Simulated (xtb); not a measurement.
# quartet C2H5OSi at 3 levels

We compute a comparison of 3 runs (GFN2-xTB, GFN0-xTB, GFN1-xTB) of quartet C2H5OSi. 

The results are computed with xtb 6.7.1.

1 further run of the same task is left out (set aside as unsound or not needed).

## 1. Starting point

The species is C2H5OSi (9 atoms), meant as a quartet with charge 0. SMILES of the parent species: `C=[C]O[SiH3]`. Geometry: relaxed at GFN2-xTB. That shape belongs to the parent species and isn't relaxed for this state.

Bond lengths: C1–C2 1.304 Å, C2–O3 1.301 Å, O3–Si4 1.623 Å, C1–H5 1.075 Å, C1–H6 1.090 Å, Si4–H7 1.463 Å, Si4–H8 1.462 Å, Si4–H9 1.459 Å. Some angles: C1–C2–O3 135.3°, C2–O3–Si4 146.5°, C2–C1–H5 120.6°, C2–C1–H6 123.7°, O3–Si4–H7 110.1°, O3–Si4–H8 109.8°, O3–Si4–H9 99.7°, H5–C1–H6 115.7°, H7–Si4–H8 110.3°, H7–Si4–H9 113.1°.

## 2. Energy and gradient at GFN2-xTB (run 1)

The input, detailed.inp:

```
$chrg 0
$spin 3
$end
```

The input, geom.xyz:

```xyz
9
start
C      1.028070     1.948890     0.082650
C      0.521100     0.832830    -0.362150
O     -0.156470    -0.148380     0.159060
Si    -0.837300    -1.601580    -0.082010
H      1.558450     2.611070    -0.578040
H      0.951640     2.276980     1.119230
H     -1.846660    -1.513720    -1.136930
H      0.190240    -2.577670    -0.442570
H     -1.409070    -1.828430     1.240760
```

Command:

```
$ xtb geom.xyz --gfn2 --input detailed.inp --grad > xtb.out
```

Output:

```text
* xtb version 6.7.1
[...]
          :  # basis functions                  27          :
[...]
          :  # electrons                        23          :
[...]
          :  Hamiltonian                  GFN2-xTB          :
[...]
          :  net charge                          0          :
          :  unpaired electrons                  3          :
[...]
   *** convergence criteria satisfied after 15 iterations ***
[...]
         ::                     SUMMARY                     ::
         :::::::::::::::::::::::::::::::::::::::::::::::::::::
         :: total energy             -12.362056798690 Eh    ::
         :: gradient norm              0.258740269958 Eh/a0 ::
         :: HOMO-LUMO gap              0.646275707947 eV    ::
         ::.................................................::
         :: SCC energy               -12.515409666263 Eh    ::
         :: -> isotropic ES            0.017411553204 Eh    ::
         :: -> anisotropic ES          0.001273695169 Eh    ::
         :: -> anisotropic XC          0.000538603418 Eh    ::
         :: -> dispersion             -0.004236306847 Eh    ::
         :: repulsion energy           0.153352867573 Eh    ::
         :: add. restraining           0.000000000000 Eh    ::
         :: total charge              -0.000000000150 e     ::
         :::::::::::::::::::::::::::::::::::::::::::::::::::::
[...]
        13        1.0000           -0.1920330              -5.2255 (HOMO)
        14        0.0000           -0.1682828              -4.5792 (LUMO)
[...]
     #   Z          covCN         q      C6AA      α(0)
     1   6 C        2.832    -0.087    30.179     9.002
     2   6 C        1.864     0.012    30.824     8.968
     3   8 O        1.625    -0.233    17.893     5.709
     4  14 Si       3.555     0.421   100.913    19.343
     5   1 H        0.926     0.062     2.173     2.305
     6   1 H        0.925     0.061     2.190     2.314
     7   1 H        0.919    -0.074     4.742     3.406
     8   1 H        0.919    -0.070     4.620     3.362
     9   1 H        0.920    -0.091     5.265     3.589
[...]
     #   Z sym  total        # sym  WBO       # sym  WBO       # sym  WBO
 ---------------------------------------------------------------------------
     1   6 C    3.297 --     2 C    1.148     5 H    0.963     6 H    0.916
                             4 Si   0.135
     2   6 C    2.975 --     3 O    1.395     1 C    1.148     4 Si   0.283
     3   8 O    2.554 --     2 C    1.395     4 Si   0.982
     4  14 Si   3.964 --     3 O    0.982     9 H    0.890     7 H    0.838
                             8 H    0.829     2 C    0.283     1 C    0.135
     5   1 H    0.995 --     1 C    0.963
     6   1 H    0.990 --     1 C    0.916
     7   1 H    0.991 --     4 Si   0.838
     8   1 H    0.991 --     4 Si   0.829
     9   1 H    0.991 --     4 Si   0.890
 ---------------------------------------------------------------------------
[...]
molecular dipole:
                 x           y           z       tot (Debye)
 q only:        0.015      -0.074      -0.092
   full:        0.087       0.005      -0.151       0.443
molecular quadrupole (traceless):
[...]
          | TOTAL ENERGY              -12.362056798690 Eh   |
          | GRADIENT NORM               0.258740269958 Eh/α |
          | HOMO-LUMO GAP               0.646275707947 eV   |
           -------------------------------------------------
[...]
```

Standard error:

```text
normal termination of xtb
```

Wall time 0.025 s (1 thread of AMD EPYC 9R45 (Zen 5), shared host).

## 3. Energy and forces at GFN0-xTB (run 2)

detailed.inp is that of step 2.

The input, coord:

```
$coord
      1.942770736944      3.682868347022      0.156185864200  c
      0.984736283542      1.573820608372     -0.684364316033  c
     -0.295685446720     -0.280397562372      0.300579837383  o
     -1.582267684149     -3.026547566678     -0.154976439481  si
      2.945043678923      4.934207192227     -1.092337289079  h
      1.798338969239      4.302868591250      2.115038170465  h
     -3.489681645301     -2.860516229369     -2.148486322871  h
      0.359501497949     -4.871090339664     -0.836336090976  h
     -2.662756390426     -3.455231938049      2.344696586391  h
$end
```

Command:

```
$ xtb coord --gfn0 --grad --input detailed.inp --json -P 1 > xtb.out 2> xtb.err
```

Output, shortened:

```text
* xtb version 6.7.1
[...]
[WARNING] Please study the warnings concerning your input carefully
-1- prog_main_parseArguments: The use of '--gfn0' is discouraged, please use '--gfn 0' next time
########################################################################
[...]
          :  # basis functions                  32          :
[...]
          :  # electrons                        23          :
[...]
 Zeroth order Hamiltonian       ...        0 min,  0.000 sec ( 15.062%)
[...]
         ::                     SUMMARY                     ::
         :::::::::::::::::::::::::::::::::::::::::::::::::::::
         :: total energy             -11.861890898693 Eh    ::
         :: gradient norm              0.231738783844 Eh/a0 ::
         :: HOMO-LUMO gap              0.388605660830 eV    ::
         ::.................................................::
         :: H0 energy                -11.936655976820 Eh    ::
         :: repulsion energy           0.158362348886 Eh    ::
         :: electrostat energy        -0.069288979267 Eh    ::
         :: -> Gsolv                   0.000000000000 Eh    ::
         ::    -> Gsasa                0.000000000000 Eh    ::
         ::    -> Gshift               0.000000000000 Eh    ::
         :: dispersion energy         -0.001831949274 Eh    ::
         :: short-range corr.         -0.012476342219 Eh    ::
         :: add. restraining           0.000000000000 Eh    ::
         :: total charge               0.000000000000 e     ::
         :::::::::::::::::::::::::::::::::::::::::::::::::::::
[...]
        13        0.9995           -0.2356735              -6.4130 (HOMO)
        14        0.0005           -0.2213925              -6.0244 (LUMO)
[...]
          | TOTAL ENERGY              -11.861890898693 Eh   |
          | GRADIENT NORM               0.231738783844 Eh/α |
          | HOMO-LUMO GAP               0.388605660830 eV   |
           -------------------------------------------------
[...]
```

Standard error:

```text
normal termination of xtb
```

Wall time 0.024 s (1 thread of AMD EPYC 9R45 (Zen 5), shared host).

## 4. Energy and forces at GFN1-xTB (run 3)

The input, mol.coord:

```
$coord
      1.942770736944      3.682868347022      0.156185864200  c
      0.984736283542      1.573820608372     -0.684364316033  c
     -0.295685446720     -0.280397562372      0.300579837383  o
     -1.582267684149     -3.026547566678     -0.154976439481  si
      2.945043678923      4.934207192227     -1.092337289079  h
      1.798338969239      4.302868591250      2.115038170465  h
     -3.489681645301     -2.860516229369     -2.148486322871  h
      0.359501497949     -4.871090339664     -0.836336090976  h
     -2.662756390426     -3.455231938049      2.344696586391  h
$end
```

Command:

```
$ xtb mol.coord --json --gfn 1 --grad --uhf 3 | tee out.txt
```

Output:

```text
* xtb version 6.7.1
[...]
          :  # basis functions                  32          :
[...]
          :  # electrons                        23          :
[...]
          :  Hamiltonian                  GFN1-xTB          :
[...]
          :  net charge                          0          :
          :  unpaired electrons                  3          :
[...]
   *** convergence criteria satisfied after 12 iterations ***
[...]
         ::                     SUMMARY                     ::
         :::::::::::::::::::::::::::::::::::::::::::::::::::::
         :: total energy             -13.236180262385 Eh    ::
         :: gradient norm              0.288605352907 Eh/a0 ::
         :: HOMO-LUMO gap              0.817559190488 eV    ::
         ::.................................................::
         :: SCC energy               -13.388240898988 Eh    ::
         :: -> electrostatic           0.016284261918 Eh    ::
         :: repulsion energy           0.154395390675 Eh    ::
         :: dispersion energy         -0.002334754072 Eh    ::
         :: halogen bond corr.         0.000000000000 Eh    ::
         :: add. restraining           0.000000000000 Eh    ::
         :: total charge               0.000000000001 e     ::
         :::::::::::::::::::::::::::::::::::::::::::::::::::::
[...]
        13        1.0000           -0.2150813              -5.8527 (HOMO)
        14        0.0000           -0.1850365              -5.0351 (LUMO)
[...]
     #   Z sym  total        # sym  WBO       # sym  WBO       # sym  WBO
 ---------------------------------------------------------------------------
     1   6 c    3.119 --     2 c    1.091     5 h    0.970     6 h    0.929
     2   6 c    2.633 --     3 o    1.226     1 c    1.091     4 si   0.193
     3   8 o    2.571 --     4 si   1.276     2 c    1.226
     4  14 si   4.310 --     3 o    1.276     9 h    0.939     7 h    0.918
                             8 h    0.913     2 c    0.193
     5   1 h    1.023 --     1 c    0.970
     6   1 h    0.996 --     1 c    0.929
     7   1 h    0.991 --     4 si   0.918
     8   1 h    0.991 --     4 si   0.913
     9   1 h    0.992 --     4 si   0.939
 ---------------------------------------------------------------------------
[...]
          | TOTAL ENERGY              -13.236180262385 Eh   |
          | GRADIENT NORM               0.288605352907 Eh/α |
          | HOMO-LUMO GAP               0.817559190488 eV   |
           -------------------------------------------------
[...]
```

Standard error:

```text
normal termination of xtb
```

Run time: 0.021 s. Hardware: 1 thread of AMD EPYC 9R45 (Zen 5), shared host.

## 5. All runs side by side

```tsv
run	level	energy (Eh)	dipole moment (D)	HOMO energy (eV)	LUMO energy (eV)	wall time
1	GFN2-xTB	-12.362057	0.44	-5.23	-4.58	0.025 s
2	GFN0-xTB	-11.861891	2.22	-6.41	-6.02	0.024 s
3	GFN1-xTB	-13.236180	0.61	-5.85	-5.04	0.021 s
```

## 6. Summary of results

```
                          quantity         value
               run 3: total energy  -13.23618 Eh
              run 3: dipole moment        0.61 D
run 3: HOMO energy (partly filled)      -5.85 eV
                run 3: LUMO energy      -5.04 eV
          run 3: dispersion energy  -6.13 kJ/mol
   run 3: largest force on an atom   10.937 eV/Å
```

In words: The dipole moment (its size) runs from 0.44 D (GFN2-xTB) to 2.22 D (GFN0-xTB). Force-field and semi-empirical energies have zeros of their own, so their totals don't compare. All runs together took 0.07 s, the longest 0.025 s.
